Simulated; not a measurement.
**FSr: levels of theory**

Program: an electronic-structure code. Level of theory: unrestricted Hartree-Fock, Gaussian basis def2-QZVPPD, and further levels as typed in the inputs. These are calculated values, not measurements.

### 1 The system as given

Bond lengths: Sr1–F2 2.075 Å.

Structure file:

```xyz
2

Sr    0.0000    0.0000    0.0000
F     0.0000    0.0000    2.0750
```

### 2 Relaxing the atoms: FSr

Contents of input.yaml:

```yaml
relax:
  f_tol: 0.001
  max_steps: 200
crystal:
  periodic: [false, false, false]
  atoms:
    - { symbol: Sr, position_ang: [0.0, 0.0, 0.0] }
    - { symbol: F, position_ang: [0.0, 0.0, 2.075] }
magnetization:
  spin_polarized: true
  initial_magnetization: 1
basis:
  gaussian: { orbitals: def2-QZVPPD.json }
hamiltonian:
  xc: hf
```

Started as:

```bash
$ dft run input.yaml --threads 4 --pin off --max-ram 6144MiB --backend cpu --events-out ev --progress --plain --runs-dir out
```

Q: Estimate wall time and peak memory on 4 threads of Intel Xeon 6975P-C (Granite Rapids), shared host.

About 1.7 s, with a peak of 0.21 GiB.
